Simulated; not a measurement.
# IrO: magnetic states

Aim, for IrO: relax the cell, then find which magnetic order is lowest, then follow the energy without spin against volume.

Method: DFT PBE, scalar-relativistic, plane waves, PAW.

**1. The structure to begin with**

Symmetry: P6_3/mmc, No. 194, hexagonal system. Conventional cell: a = 2.920 Å, b = 2.920 Å, c = 4.526 Å, α = 90.00°, β = 90.00°, γ = 120.00°. Ir (site symmetry -3m) is surrounded by 6 O at 2.03 Å and 2 Ir at 2.26 Å. O (site symmetry -6m2) is surrounded by 6 Ir at 2.03 Å.

Structure file:

```
CELL_PARAMETERS angstrom
2.92018 0.00000 0.00000
-1.46009 2.52895 0.00000
0.00000 0.00000 4.52629
ATOMIC_POSITIONS crystal
Ir 0.00000 0.00000 0.00000
Ir 0.00000 0.00000 0.50000
O 0.33333 0.66667 0.25000
O 0.66667 0.33333 0.75000
```

This is a hypothetical structure, made by putting the elements on a prototype's sites.

**2. Quick check of gap, pressure and forces**

The input, input.yaml:

```yaml
crystal:
  lattice:
    - [2.9201847343, 0.0, 0.0]
    - [-1.4600923672, 2.5289541637, 0.0]
    - [0.0, 0.0, 4.5262863382]
  atoms:
    - { symbol: Ir, position: [0.0, 0.0, 0.0], spin: 1.0 }
    - { symbol: Ir, position: [0.0, 0.0, 0.5], spin: 1.0 }
    - { symbol: O, position: [0.3333333333, 0.6666666667, 0.25] }
    - { symbol: O, position: [0.6666666667, 0.3333333333, 0.75] }
basis:
  ecutwfc: 420
kpoints:
  mp_grid: { grid: [6, 6, 4] }
hamiltonian:
  xc: pbe
scf:
  occupations: { method: gaussian, width: 0.1 }
  lower_state_search: "off"
output:
  forces: true
  stress: true
  eigenvalues: true
  populations: true
magnetization:
  spin_polarized: true
```

Launch:

```console
dft run input.yaml --threads 1 --pin off --max-ram 2560MiB --backend cpu --events-out ev --progress --plain --runs-dir out
```

The program printed, cut to the lines that bear on the results:

```text
[...]
SCF converged after 15 iterations
Magnetization: -0.0000 μB (23.0000 up, 23.0000 down)
Absolute magnetization: 0.0000 μB (∫|ρ↑−ρ↓|, with the PAW one-centre terms)
Spin contamination: 0.0000 ħ² per cell (⟨S²⟩ above its minimum at these occupations)
Per-site moments (μB) at R_I (Å): [(-6.507197683185305e-7, 0.8375829729128228), (-6.507197682840267e-7, 0.8375829729128228), (1.4301264204818538e-7, 0.8375829729128228), (1.4301264198847478e-7, 0.837582972912823)]
Free energy (F): -24990.151761 eV
[...]
E sigma→0 (E₀):  -24990.145937 eV
Entropy (-TS):   -0.011649 eV (-2.912 meV/atom)
Fermi energy:    28.401300 eV
[...]
--- Forces (eV/Å), atoms counted from 1 ---
  atom   1  Ir     0.00000000    -0.00000000     0.00000000
  atom   2  Ir     0.00000000    -0.00000000    -0.00000000
  atom   3  O     -0.00000000     0.00000000     0.00000000
  atom   4  O      0.00000000     0.00000000     0.00000000
[...]
--- Stress (GPa, compression-positive) ---
      162.598735       0.000000       0.000000
       -0.000000     162.598735       0.000000
        0.000000       0.000000     278.921225
  P = ⅓ Tr σ = 201.3729 GPa (2013.729 kbar)
--- Band table (eV; the first three rows and the last of 42) ---
[...]
--- Löwdin populations: 4 sites ---
  site symbol       q [e]    m [muB]
     0     Ir     16.2472    -0.0000
     1     Ir     16.2472    -0.0000
     2      O      6.6294     0.0000
     3      O      6.6294     0.0000
  spilling = 0.005369 (of n_electrons = 46.000000)
```

Wall time 6.3 s (1 thread of Intel Xeon at 2.50GHz (Skylake/Cascade Lake), shared host); peak memory 0.33 GiB.

By site:

```csv
atom,Löwdin electrons
Ir1,16.25
Ir2,16.25
O3,6.63
O4,6.63
```

The Löwdin counts miss 0.25 of the 46 electrons, which the atomic orbitals do not span, so they are no charges.

From the probe: pressure 201.4 GPa, largest force 0.00 eV/Å, gap on this mesh none (metal). With stress or forces this large, a rough relaxation on a coarse mesh goes ahead of the careful one.

**3. Rough relaxation on the coarse mesh**

The input, input.yaml:

```yaml
crystal:
  lattice:
    - [2.9201847343, 0.0, 0.0]
    - [-1.4600923672, 2.5289541637, 0.0]
    - [0.0, 0.0, 4.5262863382]
  atoms:
    - { symbol: Ir, position: [0.0, 0.0, 0.0] }
    - { symbol: Ir, position: [0.0, 0.0, 0.5] }
    - { symbol: O, position: [0.3333333333, 0.6666666667, 0.25] }
    - { symbol: O, position: [0.6666666667, 0.3333333333, 0.75] }
basis:
  ecutwfc: 420
kpoints:
  mp_grid: { grid: [6, 6, 4] }
hamiltonian:
  xc: pbe
scf:
  occupations: { method: gaussian, width: 0.1 }
output:
  forces: true
  stress: true
  eigenvalues: true
relax:
  adjacent_minimum: "off"
  f_tol: 0.05
  max_steps: 80
  cell: { stress_tol: 0.5 }
```

Launch:

```console
dft run input.yaml --threads 1 --pin off --max-ram 2560MiB --backend cpu --events-out ev --progress --plain --runs-dir out
```

The program printed:

```text
Warning: RAYON_NUM_THREADS=1 ignored (pool sized by the plan → 1); use --threads N
Engine: dft, x86_64-unknown-linux-gnu
Pseudopotentials: kind: paw
Pseudopotential: Ir, paw, valence charge 17, recommended cutoff 420 eV (normal), Ir.paw
Pseudopotential: O, paw, valence charge 6, recommended cutoff 420 eV (normal), O.paw
Functional definition: PBE
  parameter kappa = 0.804
  parameter beta = 0.06672455060314922
  exchange = pbe_x(kappa = kappa, mu = beta*pi^2/3)
  correlation = pbe_c(beta = beta)
Crystal: 4 atoms, lattice volume = 33.427 Å³
Basis set: ecut = 420 eV, 627 PW (Γ), exchange–correlation on 40×40×64 points (8 copies of the dense FFT grid, shifted against one another)
Bands: 28, of which v1, the nominal top of the filled ones, is band 23 counted from 1 (22 counted from 0)
Symmetry: 24 space group operations
Space group: P63/mmc (ITA 194), of the structure as read, at distance tolerance 3.2e-5 Å
k-points: 21 of 144
Non-local potential: Ir, projectors of the file, l = 0: 3, l = 1: 2, l = 2: 2, l = 3: 1
Non-local potential: O, projectors of the file, l = 0: 2, l = 1: 2, l = 2: 1
PAW form: soft (Blöchl's): semilocal exchange-correlation on the pseudo side does not see the compensation charge
PAW one-centre angular grid: Ir, 590 points (default); XC on 64 Gauss nodes
PAW one-centre angular grid: O, 110 points (default); XC on 64 Gauss nodes
Initial density: superposition of atomic densities (neutral atoms: chi_scale 0, normalization atom), corrected by the library's trained network
Initial wavefunctions: pseudopotential atomic-orbital guess
Functional: x = pbe(κ = 0.804, μ = 0.2195149727645171), c = pbe(β = 0.06672455060314922)
SCF iter   1: F=—  HF=-24990.176169 eV  |F-HF|=—  |Δ(HF+E_count)|=         —  Δρ=3.75e-2  dr2=1.29e-1  ethr=1.77e-3  ⟨swp⟩=5.4  Hψ=2336  notcnv=0
preconditioner: auto → Kerker (q_TF=auto, 2.877 Å⁻¹)  [metal: Δε(μ)=0.020 eV  Ē_g=11.964 eV  σ=0.100 eV  W_gap=0.11  n_scr=22 (ndim 8)  ℏωp=35.2 eV  f_vac=0.000  D(μ)=2.71/eV (n_scr^D=34)]
SCF iter   2: F=—  HF=-24990.161784 eV  |F-HF|=—  |Δ(HF+E_count)|=   1.44e-2  Δρ=1.98e-2  dr2=4.10e-2  ethr=2.81e-4  ⟨swp⟩=1.0  Hψ=756  notcnv=0
SCF iter   3: F=—  HF=-24990.151672 eV  |F-HF|=—  |Δ(HF+E_count)|=   1.01e-2  Δρ=2.21e-3  dr2=1.11e-3  ethr=8.91e-5  ⟨swp⟩=1.0  Hψ=594  notcnv=0
SCF iter   4: F=—  HF=-24990.151826 eV  |F-HF|=—  |Δ(HF+E_count)|=   1.53e-4  Δρ=4.54e-4  dr2=4.35e-5  ethr=2.41e-6  ⟨swp⟩=2.1  Hψ=807  notcnv=0
SCF iter   5: F=—  HF=-24990.151760 eV  |F-HF|=—  |Δ(HF+E_count)|=   6.52e-5  Δρ=8.48e-5  dr2=1.61e-6  ethr=9.46e-8  ⟨swp⟩=2.2  Hψ=859  notcnv=0
SCF iter   6: F=—  HF=-24990.151761 eV  |F-HF|=—  |Δ(HF+E_count)|=   8.69e-7  Δρ=2.14e-5  dr2=1.06e-7  ethr=2.17e-10  ⟨swp⟩=6.8  Hψ=2653  notcnv=0
SCF iter   7: F=-24990.151761 eV  HF=-24990.151761 eV  |F-HF|=1.71e-10  |Δ(HF+E_count)|=   3.71e-8  Δρ=5.10e-6  dr2=8.35e-9  ethr=2.17e-10  ⟨swp⟩=4.0  Hψ=1891  notcnv=0
SCF 1 converged in 7 iterations: F = -24990.151761 eV  dr2 = 8.35e-9
relax step   1: F+E_penalty+E_count = -24990.15176122 eV  Δ(F+E_penalty+E_count) = +0.000e0 eV  max|allowed force component| = 3.701e-17 eV/Å  Δτ_max = 0.0000 Å  P = +201.373 GPa  Ω = 33.427 Å³  (7 SCF iters, dr2 threshold 1.00e-7 eV, accepted)
Crystal: 4 atoms, lattice volume = 37.058 Å³
Basis set: ecut = 420 eV, 711 PW (Γ), exchange–correlation on 40×40×64 points (8 copies of the dense FFT grid, shifted against one another)
Initial density: handed on by an earlier stage of this run
Initial wavefunctions: those handed on with the density
iter 1 solved again at ethr=2.61e-4 eV; its pass at ethr=3.10e-3 eV (dr2=1.20e-1 eV) is discarded
SCF iter   1: F=—  HF=-24993.892661 eV  |F-HF|=—  |Δ(HF+E_count)|=         —  Δρ=1.80e-2  dr2=1.24e-1  ethr=2.61e-4  ⟨swp⟩=1.0  Hψ=2807  notcnv=0
preconditioner: auto → Kerker (q_TF=auto, 2.828 Å⁻¹)  [metal: Δε(μ)=0.019 eV  Ē_g=10.809 eV  σ=0.100 eV  W_gap=0.11  n_scr=22 (ndim 8)  ℏωp=33.4 eV  f_vac=0.000  D(μ)=4.62/eV (n_scr^D=66)]
SCF iter   2: F=—  HF=-24993.867784 eV  |F-HF|=—  |Δ(HF+E_count)|=   2.49e-2  Δρ=9.82e-3  dr2=4.11e-2  ethr=2.61e-4  ⟨swp⟩=1.1  Hψ=590  notcnv=0
SCF iter   3: F=—  HF=-24993.856245 eV  |F-HF|=—  |Δ(HF+E_count)|=   1.15e-2  Δρ=2.17e-3  dr2=1.71e-3  ethr=8.93e-5  ⟨swp⟩=2.8  Hψ=1029  notcnv=0
SCF iter   4: F=—  HF=-24993.856258 eV  |F-HF|=—  |Δ(HF+E_count)|=   1.38e-5  Δρ=4.85e-4  dr2=4.56e-5  ethr=3.72e-6  ⟨swp⟩=2.8  Hψ=934  notcnv=0
SCF iter   5: F=—  HF=-24993.856240 eV  |F-HF|=—  |Δ(HF+E_count)|=   1.89e-5  Δρ=1.26e-4  dr2=4.61e-6  ethr=9.92e-8  ⟨swp⟩=2.0  Hψ=834  notcnv=0
SCF iter   6: F=-24993.856244 eV  HF=-24993.856244 eV  |F-HF|=7.52e-9  |Δ(HF+E_count)|=   4.26e-6  Δρ=3.27e-5  dr2=3.65e-7  ethr=8.70e-10  ⟨swp⟩=3.9  Hψ=2542  notcnv=0
SCF 2 converged in 6 iterations: F = -24993.856244 eV  dr2 = 3.65e-7
relax step   2: F+E_penalty+E_count = -24993.85624383 eV  Δ(F+E_penalty+E_count) = -3.704e0 eV  max|allowed force component| = 9.021e-17 eV/Å  Δτ_max = 0.0000 Å  P = +111.297 GPa  Ω = 37.058 Å³  energy of the carried Pulay correction = -1.543e-2 eV  (6 SCF iters, dr2 threshold 4.00e-7 eV, accepted)
Crystal: 4 atoms, lattice volume = 41.192 Å³
Basis set: ecut = 420 eV, 785 PW (Γ), exchange–correlation on 40×40×64 points (8 copies of the dense FFT grid, shifted against one another)
iter 1 solved again at ethr=2.24e-4 eV; its pass at ethr=3.10e-3 eV (dr2=1.03e-1 eV) is discarded
SCF iter   1: F=—  HF=-24995.978247 eV  |F-HF|=—  |Δ(HF+E_count)|=         —  Δρ=1.49e-2  dr2=1.04e-1  ethr=2.24e-4  ⟨swp⟩=1.0  Hψ=2759  notcnv=0
preconditioner: auto → Kerker (q_TF=auto, 2.779 Å⁻¹)  [metal: Δε(μ)=0.044 eV  Ē_g=9.728 eV  σ=0.100 eV  W_gap=0.23  n_scr=22 (ndim 8)  ℏωp=31.7 eV  f_vac=0.000  D(μ)=4.33/eV (n_scr^D=54)]
SCF iter   2: F=—  HF=-24995.958277 eV  |F-HF|=—  |Δ(HF+E_count)|=   2.00e-2  Δρ=8.41e-3  dr2=3.68e-2  ethr=2.24e-4  ⟨swp⟩=1.0  Hψ=588  notcnv=0
SCF iter   3: F=—  HF=-24995.948955 eV  |F-HF|=—  |Δ(HF+E_count)|=   9.32e-3  Δρ=1.82e-3  dr2=1.14e-3  ethr=8.00e-5  ⟨swp⟩=2.3  Hψ=838  notcnv=0
SCF iter   4: F=—  HF=-24995.949139 eV  |F-HF|=—  |Δ(HF+E_count)|=   1.84e-4  Δρ=4.65e-4  dr2=8.43e-5  ethr=2.47e-6  ⟨swp⟩=2.6  Hψ=1048  notcnv=0
SCF iter   5: F=—  HF=-24995.949354 eV  |F-HF|=—  |Δ(HF+E_count)|=   2.14e-4  Δρ=1.39e-4  dr2=7.21e-6  ethr=1.83e-7  ⟨swp⟩=2.4  Hψ=821  notcnv=0
SCF iter   6: F=—  HF=-24995.949360 eV  |F-HF|=—  |Δ(HF+E_count)|=   6.12e-6  Δρ=3.13e-5  dr2=4.06e-7  ethr=1.57e-8  ⟨swp⟩=2.0  Hψ=832  notcnv=0
SCF iter   7: F=-24995.949360 eV  HF=-24995.949360 eV  |F-HF|=1.02e-10  |Δ(HF+E_count)|=   1.49e-7  Δρ=5.36e-6  dr2=6.99e-9  ethr=8.70e-10  ⟨swp⟩=4.7  Hψ=2104  notcnv=0
SCF 3 converged in 7 iterations: F = -24995.949360 eV  dr2 = 6.99e-9
relax step   3: F+E_penalty+E_count = -24995.94935981 eV  Δ(F+E_penalty+E_count) = -2.093e0 eV  max|allowed force component| = 8.327e-17 eV/Å  Δτ_max = 0.0000 Å  P = +49.188 GPa  Ω = 41.192 Å³  energy of the carried Pulay correction = -3.117e-2 eV  (7 SCF iters, dr2 threshold 4.00e-7 eV, accepted)
[... from here on, the SCF cycles and remarks between the steps are left out ...]
relax step   4: F+E_penalty+E_count = -24996.71598959 eV  Δ(F+E_penalty+E_count) = -7.666e-1 eV  max|allowed force component| = 2.544e-17 eV/Å  Δτ_max = 0.0000 Å  P = +5.663 GPa  Ω = 45.803 Å³  energy of the carried Pulay correction = -4.682e-2 eV  (6 SCF iters, dr2 threshold 4.00e-7 eV, accepted)
relax step   5: F+E_penalty+E_count = -24996.73129877 eV  Δ(F+E_penalty+E_count) = -1.531e-2 eV  max|allowed force component| = 3.469e-17 eV/Å  Δτ_max = 0.0000 Å  P = +0.640 GPa  Ω = 46.421 Å³  energy of the carried Pulay correction = -4.880e-2 eV  (6 SCF iters, dr2 threshold 4.00e-7 eV, accepted)
relax step   6: F+E_penalty+E_count = -24996.73434182 eV  Δ(F+E_penalty+E_count) = -3.043e-3 eV  max|allowed force component| = 1.064e-16 eV/Å  Δτ_max = 0.0000 Å  P = +0.371 GPa  Ω = 46.300 Å³  energy of the carried Pulay correction = -4.845e-2 eV  (6 SCF iters, dr2 threshold 4.00e-7 eV, accepted)
relax step   7: F+E_penalty+E_count = -24996.73429026 eV  Δ(F+E_penalty+E_count) = +5.155e-5 eV  max|allowed force component| = 3.701e-17 eV/Å  Δτ_max = 0.0000 Å  P = +0.000 GPa  Ω = 46.340 Å³  energy of the carried Pulay correction = -4.858e-2 eV  (6 SCF iters, dr2 threshold 4.00e-7 eV, accepted)
relax step   8: F+E_penalty+E_count = -24997.06010524 eV  Δ(F+E_penalty+E_count) = -3.258e-1 eV  max|allowed force component| = 7.864e-17 eV/Å  Δτ_max = 0.0000 Å  P = +8.860 GPa  Ω = 46.340 Å³  stress off target by 1.28e1 GPa  SCF on the basis re-selected at this cell (its energy is not comparable with the rows above)  (6 SCF iters)
relax step   9: F+E_penalty+E_count = -24997.10268788 eV  Δ(F+E_penalty+E_count) = -4.258e-2 eV  max|allowed force component| = 1.110e-16 eV/Å  Δτ_max = 0.0000 Å  P = +2.066 GPa  Ω = 47.530 Å³  energy of the carried Pulay correction = -4.486e-3 eV  (6 SCF iters, dr2 threshold 4.00e-7 eV, accepted)
relax step  10: F+E_penalty+E_count = -24997.10544402 eV  Δ(F+E_penalty+E_count) = -2.756e-3 eV  max|allowed force component| = 7.170e-17 eV/Å  Δτ_max = 0.0000 Å  P = -0.123 GPa  Ω = 47.850 Å³  energy of the carried Pulay correction = -5.879e-3 eV  (6 SCF iters, dr2 threshold 4.00e-7 eV, accepted)
Basis set: ecut = 420 eV, 955 PW (Γ), exchange–correlation on 48×48×80 points (8 copies of the dense FFT grid, shifted against one another)
iter 1 solved again at ethr=6.52e-8 eV; its pass at ethr=3.10e-3 eV (dr2=3.00e-5 eV) is discarded
SCF iter   1: F=—  HF=-24997.111306 eV  |F-HF|=—  |Δ(HF+E_count)|=         —  Δρ=3.60e-4  dr2=7.59e-6  ethr=6.52e-8  ⟨swp⟩=3.2  Hψ=3634  notcnv=0
preconditioner: auto → Kerker (q_TF=auto, 2.710 Å⁻¹)  [metal: Δε(μ)=0.033 eV  Ē_g=8.309 eV  σ=0.100 eV  W_gap=0.18  n_scr=22 (ndim 8)  ℏωp=29.4 eV  f_vac=0.000  D(μ)=4.86/eV (n_scr^D=66)]
SCF iter   2: F=—  HF=-24997.111385 eV  |F-HF|=—  |Δ(HF+E_count)|=   7.93e-5  Δρ=1.79e-4  dr2=1.42e-6  ethr=1.65e-8  ⟨swp⟩=2.3  Hψ=787  notcnv=0
SCF iter   3: F=—  HF=-24997.111395 eV  |F-HF|=—  |Δ(HF+E_count)|=   9.47e-6  Δρ=2.39e-5  dr2=7.51e-8  ethr=3.09e-9  ⟨swp⟩=2.0  Hψ=844  notcnv=0
iter 4 did not close the SCF: its close was put off for the readings that it lacked (scf_convergence_deferred on its scf_iter line)
SCF iter   4: F=-24997.111395 eV  HF=-24997.111395 eV  |F-HF|=3.31e-10  |Δ(HF+E_count)|=   2.77e-7  Δρ=1.28e-6  dr2=3.53e-10  ethr=1.63e-10  ⟨swp⟩=2.2  Hψ=771  notcnv=0
iter 5 did not close the SCF: its close was put off for the readings that it lacked (scf_convergence_deferred on its scf_iter line)
SCF iter   5: F=-24997.111395 eV  HF=-24997.111395 eV  |F-HF|=4.00e-11  |Δ(HF+E_count)|=  3.06e-10  Δρ=3.55e-7  dr2=6.69e-11  ethr=1.00e-12  ⟨swp⟩=2.2  Hψ=954  notcnv=0
SCF iter   6: F=-24997.111395 eV  HF=-24997.111395 eV  |F-HF|=7.28e-12  |Δ(HF+E_count)|=  4.37e-11  Δρ=1.00e-7  dr2=5.27e-12  ethr=1.00e-12  ⟨swp⟩=2.0  Hψ=1432  notcnv=0
SCF 11 converged in 6 iterations: F = -24997.111395 eV  dr2 = 5.27e-12
relax step  11: F+E_penalty+E_count = -24997.11139491 eV  Δ(F+E_penalty+E_count) = -5.951e-3 eV  max|allowed force component| = 3.701e-17 eV/Å  Δτ_max = 0.0000 Å  P = -0.120 GPa  Ω = 47.850 Å³  stress off target by 1.59e-1 GPa  SCF on the basis re-selected at this cell (its energy is not comparable with the rows above)  (6 SCF iters)
basis re-selected at this cell: Δ(F+E_penalty+E_count) = -5.951e-3 eV, ΔP = +0.003 GPa vs the last step (what re-selecting the basis moved, of the pressure what is left beyond the Pulay correction that the steps carried, after the strain that the cell walked since its last selection, with what the two solves' SCF thresholds leave and, on support functions, any second-order correction that the steps lacked; it is no measure of the basis error at this ecutwfc). The dense FFT grid was sized anew with the basis: this SCF ran on 24×24×40 points, the steps before it on 24×24×36, so part of this shift can come from that change (see relax.cell in the input reference). This SCF's stress stands 1.59e-1 GPa from its target on what of the cell is left free (relax.cell.stress_tol is 5.00e-1 GPa) and its largest allowed force component is 3.70e-17 eV/Å (relax.f_tol is 5.00e-2 eV/Å): within both
SCF converged after 6 iterations
Free energy (F): -24997.111395 eV
Harris-Foulkes:  -24997.111395 eV  (|F-HF|=7.28e-12)
Internal energy: -24997.087112 eV  (E = F + TS)
E sigma→0 (E₀):  -24997.099254 eV
Entropy (-TS):   -0.024283 eV (-6.071 meV/atom)
Fermi energy:    17.371339 eV
--- Per-component energies (eV) ---
  E_band       = -337.354126
  E_kinetic    = 1593.650426
  E_local      = -3246.593805  (includes V_loc(G=0)·N_el)
  E_nonlocal   = 245.253359
  E_hartree    = 1193.199613
  E_xc         = -678.550143
  E_vxc        = -781.780180  (∫ρ·V_xc dr)
  E_paw        = -18761.973948  (= ΣΔE_a)
  E_vpaw       = -534.287952  (= ΣTr[D̂ρ^β])
  E_aug_tail   = 0.004747  (compensation charges beyond the density's cutoff)
  E_ewald      = -5342.077361
  E_smearing   = -0.024283  (= −TS)
  E_closure    = -0.000000  (closes the sum)
  Σ components = -24997.111395   (vs F -24997.111395, Δ=0.00e0)
--- Forces (eV/Å), atoms counted from 1 ---
  atom   1  Ir    -0.00000000     0.00000000     0.00000000
  atom   2  Ir     0.00000000     0.00000000     0.00000000
  atom   3  O     -0.00000000    -0.00000000     0.00000000
  atom   4  O      0.00000000     0.00000000     0.00000000
  max |Σ_I F_I| component: 5.24e-31 eV/Å
--- Stress (GPa, compression-positive) ---
       -0.101290      -0.000000       0.000000
       -0.000000      -0.101290       0.000000
        0.000000       0.000000      -0.158597
  P = ⅓ Tr σ = -0.1204 GPa (-1.204 kbar)
--- Band table (eV; the first three rows and the last of 21) ---
  k-point 0: bands = ["-74.6960", "-74.6723", "-32.0659", "-31.6202", "-31.4697", "-31.4697", "-31.4271", "-31.4271", "-3.2348", "-2.2710", "8.5737", "10.5382", "10.5382", "12.2113", "12.8835", "13.0716", "13.0716", "14.7199", "14.7199", "15.1329", "15.1329", "15.5716", "17.1488", "17.1488", "18.1721", "19.0452", "19.0452", "21.5219"]
  k-point 1: bands = ["-74.6926", "-74.6758", "-32.0021", "-31.6870", "-31.4634", "-31.4634", "-31.4333", "-31.4333", "-3.1027", "-2.4231", "8.9809", "10.7773", "10.7773", "11.5245", "12.4134", "12.4134", "13.1745", "14.9374", "14.9374", "15.6271", "15.6271", "16.7181", "17.0172", "17.0797", "17.0797", "18.6790", "18.6790", "20.4001"]
  k-point 2: bands = ["-74.6842", "-74.6842", "-31.8460", "-31.8460", "-31.4484", "-31.4484", "-31.4484", "-31.4484", "-2.7727", "-2.7727", "10.0776", "10.0776", "11.4525", "11.4525", "11.4525", "11.4525", "14.8271", "14.8271", "15.4678", "15.4678", "15.4678", "15.4678", "17.7676", "17.7676", "17.7676", "17.7676", "18.6154", "18.6154"]
  k-point 20: bands = ["-74.6798", "-74.6798", "-31.8286", "-31.8286", "-31.5232", "-31.5232", "-31.5213", "-31.5213", "-2.3508", "-2.3508", "10.0472", "10.0472", "10.5930", "10.5930", "10.7978", "10.7978", "15.4145", "15.4145", "15.8115", "15.8115", "16.7314", "16.7314", "16.7726", "16.7726", "19.5385", "19.5385", "22.9610", "22.9610"]
--- Relaxed structure (9 steps of the walk, 9 accepted, 2 SCFs on fresh bases) ---
  F+E_penalty+E_count = -24997.11139491 eV   max|allowed force component| = 3.701e-17 eV/Å   (the final SCF, on the basis selected at the relaxed cell)
  cell:  # Å, volume = 47.8505 Å³
    - [3.1947035168014093, 3.1581312816587095e-11, 0.0]
    - [-1.5973517584280548, 2.766694403093715, 0.0]
    - [0.0, 0.0, 5.413702456143645]
  atoms:
    - { symbol: Ir, position: [-1.7317876097923742e-34, 1.0431674983931871e-34, -1.3989385035122362e-36] }
    - { symbol: Ir, position: [-2.515388498555962e-34, 1.3446151405176446e-34, 0.5] }
    - { symbol: O, position: [0.33333333333333337, 0.6666666666666666, 0.25] }
    - { symbol: O, position: [0.6666666666666666, 0.3333333333333333, 0.75] }
```

Run time: 25 s. Hardware: 1 thread of Intel Xeon at 2.50GHz (Skylake/Cascade Lake), shared host; peak memory 0.35 GiB.

Step by step:

| step | energy from step 1 (eV/cell) | largest force component (eV/Å) | pressure (GPa) | volume (Å³) |
| --- | --- | --- | --- | --- |
| 1 | 0.0000 | 0.0000 | 201.37 | 33.43 |
| 2 | -3.7045 | 0.0000 | 111.30 | 37.06 |
| 3 | -5.7976 | 0.0000 | 49.19 | 41.19 |
| 4 | -6.5642 | 0.0000 | 5.66 | 45.80 |
| 5 | -6.5795 | 0.0000 | 0.64 | 46.42 |
| 6 | -6.5826 | 0.0000 | 0.37 | 46.30 |
| 7 | -6.5825 | 0.0000 | 0.00 | 46.34 |
| 8 | -6.9083 | 0.0000 | 8.86 | 46.34 |
| 9 | -6.9509 | 0.0000 | 2.07 | 47.53 |
| 10 | -6.9537 | 0.0000 | -0.12 | 47.85 |
| 11 | -6.9596 | 0.0000 | -0.12 | 47.85 |

Step 1 is the start. Steps 8, 11 each repeat the geometry before them on a plane-wave basis chosen anew, so the energy can jump there without any move.

|  | before | after | change |
| --- | --- | --- | --- |
| a (Å) | 2.920 | 3.195 | +9.4 % |
| b (Å) | 2.920 | 3.195 | +9.4 % |
| c (Å) | 4.526 | 5.414 | +19.6 % |
| volume (Å³/atom) | 8.36 | 11.96 | +43.2 % |
| shortest distance (Å) | 2.031 | 2.288 | +12.7 % |
| space group (0.01 Å) | P6_3/mmc | P6_3/mmc | same |

The run keeps the 24 symmetry operations of the start, so it could not have lowered the symmetry.

[end of part 1 of 3]
